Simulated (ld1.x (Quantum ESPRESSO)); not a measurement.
**Pseudopotential generation for lutetium: ultrasoft, PBE**

Do these settings give a usable potential? It is generated, then checked for transferability, scattering, ghosts and hardness.

The numbers are computed with ld1.x (Quantum ESPRESSO) 7.5 (PBE, scalar-relativistic, spin-unpolarised reference atom).

**1. Starting point**

Typed settings, in words:

```
element                 : lutetium (Lu, Z = 71)
type                    : ultrasoft
frozen core             : [Xe]
valence charge          : 17
reference configuration : 4f14 5d1 6s1.5 6p0.5
partial waves           : 6s (bound): rcut 2.40, rcutus 2.95 bohr; 6s channel at 4.5 Ry: rcut 2.40, rcutus 2.95 bohr; 6p (bound): rcut 2.65, rcutus 3.60 bohr; 6p channel at 1.65 Ry: rcut 2.65, rcutus 3.60 bohr; 5d (bound): rcut 2.10, rcutus 2.35 bohr; 5d channel at 2.05 Ry: rcut 2.10, rcutus 2.35 bohr; 4f (bound): rcut 0.50, rcutus 0.55 bohr; 4f channel at 0.25 Ry: rcut 0.50, rcutus 0.55 bohr
local potential         : all-electron potential smoothed inside 2.05 bohr (lloc = -1)
core correction         : not asked for
augmentation charge     : PSQ, inside the norm-conserving radii
```

**2. Generating the potential**

Contents of Lu.in:

```
 &input
   title='Lu', zed=71., rel=1, dft='PBE', iswitch=3,
   config='[Xe] 4f14 5d1 6s1.5 6p0.5',
   nld=4, rlderiv=3.90, eminld=-3.0, emaxld=5.0, deld=0.02
 /
 &inputp
   pseudotype=3, tm=.true., lloc=-1, rcloc=2.05,
   nlcc=.false.,
   which_augfun='PSQ', rmatch_augfun_nc=.true.,
   file_pseudopw='Lu.UPF', file_wfcaegen='ae.wfc', file_wfcncgen='nc.wfc', file_beta='beta', file_chi='chi', file_wfcusgen='us.wfc'
 /
8
6S  1  0   1.50   0.00  2.40  2.95  0.0
6S  1  0   0.00   4.50  2.40  2.95  0.0
6P  2  1   0.50   0.00  2.65  3.60  0.0
6P  2  1   0.00   1.65  2.65  3.60  0.0
5D  3  2   1.00   0.00  2.10  2.35  0.0
5D  3  2   0.00   2.05  2.10  2.35  0.0
4F  4  3  14.00   0.00  0.50  0.55  0.0
4F  4  3   0.00   0.25  0.50  0.55  0.0
 &test
   configts(1)='4f14 5d1 6s1.5 6p0.5'
 /
```

The run is started by

```bash
ld1.x < Lu.in > Lu.out
```

Output in Lu.out (without the banner and most projector matrices):

```text
     Program LD1 v.7.5
     --------------------------- All-electron run ----------------------------

     Lu
     scalar relativistic calculation

     atomic number is 71.00
     dft =PBE   lsd =0 sic =0 latt =0  beta=0.20 tr2=1.0E-14
     Exchange-correlation= PBE
                           (   1   4   3   4   0   0   0)
     mesh =1271 r(mesh) = 100.71756 a.u. xmin = -7.00 dx = 0.01250
     1 Ry =  13.60569312 eV, c = 137.03599908

     n l     nl                  e(Ry)          e(Ha)          e(eV)
     1 0     1S 1( 2.00)     -4648.5910     -2324.2955    -63247.3023
     2 0     2S 1( 2.00)      -791.3388      -395.6694    -10766.7123
     2 1     2P 1( 6.00)      -696.1091      -348.0545     -9471.0466
     3 0     3S 1( 2.00)      -179.3777       -89.6888     -2440.5577
     3 1     3P 1( 6.00)      -150.8057       -75.4028     -2051.8156
     4 0     4S 1( 2.00)       -35.7530       -17.8765      -486.4449
     4 1     4P 1( 6.00)       -26.3799       -13.1899      -358.9166
     3 2     3D 1(10.00)      -116.5297       -58.2649     -1585.4677
     5 0     5S 1( 2.00)        -4.5426        -2.2713       -61.8051
     5 1     5P 1( 6.00)        -2.3816        -1.1908       -32.4035
     4 2     4D 1(10.00)       -14.1598        -7.0799      -192.6535
     4 3     4F 1(14.00)        -0.7616        -0.3808       -10.3626
     5 2     5D 1( 1.00)        -0.1698        -0.0849        -2.3104
     6 0     6S 1( 1.50)        -0.3748        -0.1874        -5.0998
     6 1     6P 1( 0.50)        -0.1233        -0.0617        -1.6779

     final scf error:  5.9E-15 reached in  33 iterations

     Etot =  -29126.573943 Ry,  -14563.286971 Ha, -396287.226790 eV

     Ekin =   31830.832549 Ry,   15915.416274 Ha,  433080.539505 eV
     Encl =  -71777.033466 Ry,  -35888.516733 Ha, -976576.290612 eV
     Eh   =   11419.869363 Ry,    5709.934682 Ha,  155375.238062 eV
     Exc  =    -600.242389 Ry,    -300.121195 Ha,   -8166.713745 eV

     normalization and overlap integrals

     s(1S/1S) =  1.000000  <r> =   0.0193  <r2> =    0.0005  r(max) =   0.0121
     s(2S/2S) =  1.000000  <r> =   0.0818  <r2> =    0.0079  r(max) =   0.0689
     s(2P/2P) =  1.000000  <r> =   0.0729  <r2> =    0.0065  r(max) =   0.0564
     s(3S/3S) =  1.000000  <r> =   0.2126  <r2> =    0.0517  r(max) =   0.1969
     s(3P/3P) =  1.000000  <r> =   0.2123  <r2> =    0.0523  r(max) =   0.1920
     s(4S/4S) =  1.000000  <r> =   0.4779  <r2> =    0.2579  r(max) =   0.4437
     s(4P/4P) =  1.000000  <r> =   0.5078  <r2> =    0.2935  r(max) =   0.4664
     s(3D/3D) =  1.000000  <r> =   0.1925  <r2> =    0.0434  r(max) =   0.1572
     s(5S/5S) =  1.000000  <r> =   1.1711  <r2> =    1.5451  r(max) =   1.0380
     s(5P/5P) =  1.000000  <r> =   1.3936  <r2> =    2.2142  r(max) =   1.1910
     s(4D/4D) =  1.000000  <r> =   0.5475  <r2> =    0.3481  r(max) =   0.4782
     s(4F/4F) =  1.000000  <r> =   0.7243  <r2> =    0.6998  r(max) =   0.4664
     s(5D/5D) =  1.000000  <r> =   2.8201  <r2> =   10.1257  r(max) =   1.8218
     s(6S/6S) =  1.000000  <r> =   3.6030  <r2> =   14.8028  r(max) =   3.0414
     s(6P/6P) =  1.000000  <r> =   5.2542  <r2> =   32.0538  r(max) =   4.2094

     ------------------------ End of All-electron run ------------------------

     --------------------- Generating US pseudopotential ---------------------

      Generating local potential from pseudized AE potential:
      Matching radius rcloc =   2.0500

      Local pseudo, rcloc= 2.039 Estimated cut-off energy=     6.00 Ry
      Wfc-us  6S rcutus= 2.966  Estimated cut-off energy=     5.00 Ry
      Wfc-us  6S rcutus= 2.966  Estimated cut-off energy=    13.48 Ry
      Wfc-us  6P rcutus= 3.623  Estimated cut-off energy=     5.52 Ry
      Wfc-us  6P rcutus= 3.623  Estimated cut-off energy=     9.92 Ry
      Wfc-us  5D rcutus= 2.369  Estimated cut-off energy=    20.13 Ry
      Wfc-us  5D rcutus= 2.369  Estimated cut-off energy=    35.46 Ry
      Wfc-us  4F rcutus= 0.556  Estimated cut-off energy=   497.94 Ry
      Wfc-us  4F rcutus= 0.556  Estimated cut-off energy=   500.66 Ry

      Problem with multipole  1  0:  6  2 l3=  2      0.0000439
      Problem with multipole  3  1:  6  2 l3=  3      0.0000147
      Problem with multipole  4  1:  6  2 l3=  3      0.0000377

     Q pseudized with Bessel functions
     Expected ecutrho=    2270.7373 due to l1=  3   l2=  3

     ------------------- End of pseudopotential generation -------------------

     [... the all-electron block is printed once more ...]


     Computing logarithmic derivative in   3.88099
     Computing logarithmic derivative in   3.88099
     Computing the partial wave expansion
     R is outside the sphere for l=    0 j= 0.00
     R is outside the sphere for l=    0 j= 0.00
     R is outside the sphere for l=    1 j= 0.00
     R is outside the sphere for l=    1 j= 0.00
     R is outside the sphere for l=    2 j= 0.00
     R is outside the sphere for l=    2 j= 0.00
     R is outside the sphere for l=    3 j= 0.00
     R is outside the sphere for l=    3 j= 0.00

     ---------------------- Testing the pseudopotential ----------------------

     Lu
     scalar relativistic calculation

     atomic number is 71.00   valence charge is 17.00
     dft =PBE   lsd =0 sic =0 latt =0  beta=0.20 tr2=1.0E-14
     mesh =1271 r(mesh) = 100.71756 xmin = -7.00 dx = 0.01250

     n l     nl             e AE (Ry)        e PS (Ry)    De AE-PS (Ry)
     4 3     4F   1(14.00)       -0.76163       -0.76163        0.00000
     3 2     5D   1( 1.00)       -0.16981       -0.16981       -0.00000
     1 0     6S   1( 1.50)       -0.37483       -0.37483        0.00000
     2 1     6P   1( 0.50)       -0.12333       -0.12333        0.00000

     eps = 7.5E-16  iter =  6

     Etot =  -29126.573943 Ry,  -14563.286971 Ha, -396287.226790 eV
     Etotps =  -289.939496 Ry,    -144.969748 Ha,   -3944.827809 eV

     Ekin =     599.314993 Ry,     299.657497 Ha,    8154.095880 eV
     Encl =    -662.339156 Ry,    -331.169578 Ha,   -9011.583301 eV
     Ehrt =     288.908582 Ry,     144.454291 Ha,    3930.801506 eV
     Ecxc =     -34.417303 Ry,     -17.208652 Ha,    -468.271266 eV
     Epseu=    -481.406612 Ry,    -240.703306 Ha,   -6549.870628 eV

     ---------------------- End of pseudopotential test ----------------------
```

Wall time 2.9 s (1 thread, shared host). This counts the later configuration tests of the new file too.

All-electron and pseudo partial waves u(r) = r·R(r), from the program's wave files:

```
r (bohr)    6p AE   6p PS    5d AE   5d PS
   0.180  -0.0643  0.0020   0.0934  0.0029
   0.360   0.1028  0.0080  -0.2217  0.0219
   0.540   0.0449  0.0179  -0.1702  0.0682
   0.720  -0.0881  0.0317   0.0451  0.1443
   0.900  -0.1715  0.0490   0.2523  0.2435
   1.080  -0.1914  0.0698   0.4068  0.3521
   1.260  -0.1646  0.0936   0.5087  0.4536
   1.440  -0.1102  0.1201   0.5690  0.5340
   1.620  -0.0426  0.1490   0.5993  0.5851
   1.800   0.0290  0.1797   0.6090  0.6071
   1.980   0.0989  0.2117   0.6049  0.6064
   2.160   0.1641  0.2445   0.5920  0.5927
   2.340   0.2232  0.2774   0.5737  0.5737
   2.520   0.2754  0.3097   0.5523  0.5523
   2.700   0.3208  0.3408   0.5293  0.5293
   2.880   0.3597  0.3700   0.5055  0.5055
   3.060   0.3923  0.3967   0.4816  0.4816
   3.240   0.4190  0.4203   0.4578  0.4578
   3.420   0.4400  0.4402   0.4343  0.4343
   3.600   0.4560  0.4560   0.4111  0.4111
   3.780   0.4673  0.4673   0.3885  0.3885
   3.960   0.4744  0.4744   0.3664  0.3664
   4.140   0.4777  0.4777   0.3451  0.3451
   4.320   0.4777  0.4777   0.3245  0.3245
   4.500   0.4749  0.4749   0.3047  0.3047
   4.680   0.4697  0.4697   0.2857  0.2857
```

**3. Testing the new file in other configurations**

Contents of Lu.test.in:

```
 &input
   title='Lu', zed=71., rel=1, dft='PBE', iswitch=2,
   config='[Xe] 4f14 5d1 6s1.5 6p0.5'
 /
 &test
   file_pseudo='Lu.UPF', nconf=8,
   configts(1)='4f14 5d1 6s1.5 6p0.5',
   configts(2)='4f14 5d1 6s2 6p0',
   configts(3)='4f14 5d1 6s1 6p0',
   configts(4)='4f14 5d1 6s0 6p0',
   configts(5)='4f13 5d2 6s2 6p0',
   configts(6)='4f14 5d0 6s2 6p1',
   configts(7)='4f14 5d0 6s2 6p0',
   configts(8)='4f14 5d2 6s0 6p0'
 /
```

The run is started by

```bash
ld1.x < Lu.test.in > Lu.test.out
```

Lu.test.out, the pseudopotential blocks, each with the warnings that came before it:

```text
     ---------------------- Testing the pseudopotential ----------------------

     Lu
     scalar relativistic calculation

     atomic number is 71.00   valence charge is 17.00
     dft =PBE   lsd =0 sic =0 latt =0  beta=0.20 tr2=1.0E-14
     mesh =1271 r(mesh) = 100.71756 xmin = -7.00 dx = 0.01250

     n l     nl             e AE (Ry)        e PS (Ry)    De AE-PS (Ry)
     4 3     4F   1(14.00)       -0.76163       -0.76163        0.00000
     3 2     5D   1( 1.00)       -0.16981       -0.16981       -0.00000
     1 0     6S   1( 1.50)       -0.37483       -0.37483        0.00000
     2 1     6P   1( 0.50)       -0.12333       -0.12333        0.00000

     eps = 9.4E-17  iter =  6

     Etot =  -29126.573943 Ry,  -14563.286972 Ha, -396287.226797 eV
     Etotps =  -289.939495 Ry,    -144.969748 Ha,   -3944.827797 eV

     Ekin =     599.314994 Ry,     299.657497 Ha,    8154.095898 eV
     Encl =    -662.339156 Ry,    -331.169578 Ha,   -9011.583294 eV
     Ehrt =     288.908581 Ry,     144.454291 Ha,    3930.801500 eV
     Ecxc =     -34.417303 Ry,     -17.208652 Ha,    -468.271266 eV
     Epseu=    -481.406612 Ry,    -240.703306 Ha,   -6549.870635 eV

     ---------------------- End of pseudopotential test ----------------------

     BEWARE! Errors in PS-KS equations
     Warning: n=1, l=0 expected 0 nodes, found 1
     Warning: n=2, l=1 expected 0 nodes, found 5
     Warning: n=3, l=2 expected 0 nodes, found 1
     ---------------------- Testing the pseudopotential ----------------------

     Lu
     [...]
     n l     nl             e AE (Ry)        e PS (Ry)    De AE-PS (Ry)
     4 3     4F   1(14.00)       -0.70733       -0.21220       -0.49513  !
     3 2     5D   1( 1.00)       -0.12857       -0.12857        0.00000
     1 0     6S   1( 2.00)       -0.34244       -0.34244        0.00000
     2 1     6P   1( 0.00)       -0.09884       -0.09884        0.00000

     eps = 6.3E-23  iter =  4

     Etot =  -29126.697660 Ry,  -14563.348830 Ha, -396288.910042 eV
     Etotps =    -3.784239 Ry,      -1.892119 Ha,     -51.487189 eV
     dEtot_ae =      -0.123716 Ry
     dEtot_ps =     286.155257 Ry,   Delta E=    -286.278973 Ry

     [...]
     ---------------------- End of pseudopotential test ----------------------

     ---------------------- Testing the pseudopotential ----------------------

     Lu
     [...]
     n l     nl             e AE (Ry)        e PS (Ry)    De AE-PS (Ry)
     4 3     4F   1(14.00)       -1.20018       -1.19103       -0.00914  !
     3 2     5D   1( 1.00)       -0.57837       -0.57494       -0.00344
     1 0     6S   1( 1.00)       -0.75043       -0.74522       -0.00521  !
     2 1     6P   1( 0.00)       -0.44222       -0.43926       -0.00295

     eps = 4.0E-15  iter = 16

     Etot =  -29126.156336 Ry,  -14563.078168 Ha, -396281.544964 eV
     Etotps =  -289.523010 Ry,    -144.761505 Ha,   -3939.161224 eV
     dEtot_ae =       0.417607 Ry
     dEtot_ps =       0.416485 Ry,   Delta E=       0.001122 Ry

     [...]
     ---------------------- End of pseudopotential test ----------------------

     ---------------------- Testing the pseudopotential ----------------------

     Lu
     [...]
     n l     nl             e AE (Ry)        e PS (Ry)    De AE-PS (Ry)
     4 3     4F   1(14.00)       -1.78679       -1.76235       -0.02445  !
     3 2     5D   1( 1.00)       -1.10711       -1.08727       -0.01984  !
     1 0     6S   1( 0.00)       -1.21097       -1.17308       -0.03789  !
     2 1     6P   1( 0.00)       -0.83773       -0.80943       -0.02830  !

     eps = 5.9E-15  iter = 13

     Etot =  -29125.180370 Ry,  -14562.590185 Ha, -396268.266270 eV
     Etotps =  -288.565484 Ry,    -144.282742 Ha,   -3926.133421 eV
     dEtot_ae =       1.393573 Ry
     dEtot_ps =       1.374011 Ry,   Delta E=       0.019562 Ry

     [...]
     ---------------------- End of pseudopotential test ----------------------

     ---------------------- Testing the pseudopotential ----------------------

     Lu
     [...]
     n l     nl             e AE (Ry)        e PS (Ry)    De AE-PS (Ry)
     4 3     4F   1(13.00)       -1.23343       -1.27970        0.04626  !
     3 2     5D   1( 2.00)       -0.20595       -0.22430        0.01835  !
     1 0     6S   1( 2.00)       -0.36812       -0.36004       -0.00807  !
     2 1     6P   1( 0.00)       -0.10219       -0.09967       -0.00251

     eps = 8.1E-15  iter = 16

     Etot =  -29125.894740 Ry,  -14562.947370 Ha, -396277.985769 eV
     Etotps =  -289.252422 Ry,    -144.626211 Ha,   -3935.479684 eV
     dEtot_ae =       0.679203 Ry
     dEtot_ps =       0.687074 Ry,   Delta E=      -0.007871 Ry

     [...]
     ---------------------- End of pseudopotential test ----------------------

     ---------------------- Testing the pseudopotential ----------------------

     Lu
     [...]
     n l     nl             e AE (Ry)        e PS (Ry)    De AE-PS (Ry)
     4 3     4F   1(14.00)       -0.93694       -0.95444        0.01751  !
     3 2     5D   1( 0.00)       -0.27421       -0.27395       -0.00027
     1 0     6S   1( 2.00)       -0.44073       -0.44099        0.00026
     2 1     6P   1( 1.00)       -0.15989       -0.16057        0.00069

     eps = 5.7E-15  iter = 13

     Etot =  -29126.628066 Ry,  -14563.314033 Ha, -396287.963167 eV
     Etotps =  -289.995527 Ry,    -144.997764 Ha,   -3945.590153 eV
     dEtot_ae =      -0.054122 Ry
     dEtot_ps =      -0.056032 Ry,   Delta E=       0.001910 Ry

     [...]
     ---------------------- End of pseudopotential test ----------------------

     ---------------------- Testing the pseudopotential ----------------------

     Lu
     [...]
     n l     nl             e AE (Ry)        e PS (Ry)    De AE-PS (Ry)
     4 3     4F   1(14.00)       -1.35774       -1.38603        0.02828  !
     3 2     5D   1( 0.00)       -0.67506       -0.68112        0.00606  !
     1 0     6S   1( 2.00)       -0.81217       -0.81521        0.00303
     2 1     6P   1( 0.00)       -0.48209       -0.48497        0.00288

     eps = 9.5E-15  iter = 13

     Etot =  -29126.311403 Ry,  -14563.155701 Ha, -396283.654753 eV
     Etotps =  -289.677043 Ry,    -144.838522 Ha,   -3941.256956 eV
     dEtot_ae =       0.262540 Ry
     dEtot_ps =       0.262452 Ry,   Delta E=       0.000088 Ry

     [...]
     ---------------------- End of pseudopotential test ----------------------

     ---------------------- Testing the pseudopotential ----------------------

     Lu
     [...]
     n l     nl             e AE (Ry)        e PS (Ry)    De AE-PS (Ry)
     4 3     4F   1(14.00)       -1.07155       -1.07153       -0.00001
     3 2     5D   1( 2.00)       -0.50032       -0.50038        0.00006
     1 0     6S   1( 0.00)       -0.69895       -0.68908       -0.00986  !
     2 1     6P   1( 0.00)       -0.40959       -0.40220       -0.00739  !

     eps = 4.5E-15  iter = 18

     Etot =  -29125.970615 Ry,  -14562.985308 Ha, -396279.018100 eV
     Etotps =  -289.342484 Ry,    -144.671242 Ha,   -3936.705042 eV
     dEtot_ae =       0.603328 Ry
     dEtot_ps =       0.597011 Ry,   Delta E=       0.006317 Ry

     [...]
     ---------------------- End of pseudopotential test ----------------------
```

1 test gave no usable energy difference (4f14 5d1 6s2 6p0).

Excitation and ionisation energies from 4f14 5d1 6s1.5 6p0.5, with the error of the potential.

```tsv
valence configuration	charge	ΔE all-electron (eV)	error AE − PS (meV)
4f14 5d1 6s1 6p0	+1	5.682	+15
4f14 5d1 6s0 6p0	+2	18.961	+266
4f13 5d2 6s2 6p0	0	9.241	-107
4f14 5d0 6s2 6p1	0	-0.736	+26
4f14 5d0 6s2 6p0	+1	3.572	+1.2
4f14 5d2 6s0 6p0	+1	8.209	+86
```

**4. Scattering by logarithmic derivatives**

Taken from the files of the generation run. The phase is arctan(r·u′/u) with u = r·R, unwrapped, with energies in Ry. A pole is an energy at which the radial function vanishes at the test radius. The pseudo phase is shifted by a multiple of π to meet the all-electron one at the reference energy. Levels narrower than the energy grid can be missing from the poles. Where the grid stepped over a known ghost or core level, its pole and its step of π were put in at the level's energy. Left out: d, where the overlap operator is not positive , so their phases aren't trusted. The last column is the largest difference on the grid between −1 and +1 Ry.

```tsv
channel	radius (bohr)	reference (Ry)	poles AE	poles PS	window around the reference with phases within 0.05 rad (Ry)	largest difference near zero (rad)
s	3.88	-0.37	0.27, 4.05	-2.46, 0.27, 4.05	above -2.4	0.000
p	3.88	-0.12	-2.37, 1.07	1.06, 4.96	-2.3 to 2.7	0.002
f	3.88	-0.76	1.93	1.93	the whole range	0.000
```

Phases (rad) along the scan:

```
E (Ry)    p AE    p PS    s AE    s PS
 -3.00   1.409  -1.730   1.405   4.546
 -2.52   1.381  -1.746   1.385   4.520
 -2.04  -1.763  -1.770   1.356   1.357
 -1.56  -1.802  -1.805   1.305   1.305
 -1.08  -1.867  -1.869   1.187   1.187
 -0.60  -2.022  -2.023   0.526   0.526
 -0.12  -2.831  -2.831  -1.348  -1.347
  0.36  -4.388  -4.389  -1.600  -1.600
  0.84  -4.654  -4.656  -1.723  -1.723
  1.32  -4.763  -4.765  -1.896  -1.895
  1.80  -4.856  -4.856  -2.630  -2.633
  2.28  -5.015  -5.011  -4.249  -4.251
  2.76  -5.764  -5.711  -4.535  -4.535
  3.24  -7.418  -7.406  -4.631  -4.631
  3.72  -7.681  -7.683  -4.685  -4.685
  4.20  -7.770  -7.776  -4.724  -4.724
  4.68  -7.820  -7.829  -4.760  -4.760
```

**5. Plane-wave convergence, by spherical Bessel functions**

A separate test, outside the generator: the pseudo-atom's Hamiltonian at the reference potential is diagonalised in spherical Bessel functions j_l(qr) that vanish at 20 bohr, with q² up to the cutoff.

Even at 400 Ry an occupied level stays 19 mRy from its reference, so no cutoffs are read. The overlap operator is not positive in d (lowest eigenvalue -4.782), so the test is not defined there. Ghost test: ghost state, bound below the all-electron valence or empty levels of the same l: s at -33.5 eV (d not tested).

**6. What came out**

```
                                                quantity                                             value
                                                 cutoffs                                    not determined
                                            bound ghosts                                    s at -33.51 eV
                            largest test error (AE − PS)  +266 meV, for 4f14 5d1 6s0 6p0 (1 test unsolved)
largest phase difference near zero energy, channels read                                         0.002 rad
         lowest eigenvalue of the overlap (Bessel basis)                                        -4.782 (d)
               density cutoff estimated by the generator                                           2271 Ry
```

**Reading.** It has a bound ghost (s), a state that the atom doesn't have, and that rules the file out. The overlap operator is not positive definite in d, so a plane-wave run would break down once the basis is large enough. By total energies transferability is poor: the largest error is 266 meV on 19.0 eV, for 4f14 5d1 6s0 6p0. Of the tests 1 gave no usable energy difference, which is a warning in itself. Even at 400 Ry an occupied level stays 19 mRy from its reference, so no cutoffs are read. Near zero energy the phases of the channels with partial waves that could be evaluated agree within 0.002 rad. The pseudo curves have a pole with no partner nearby in the atom's: s at -2.46 Ry.
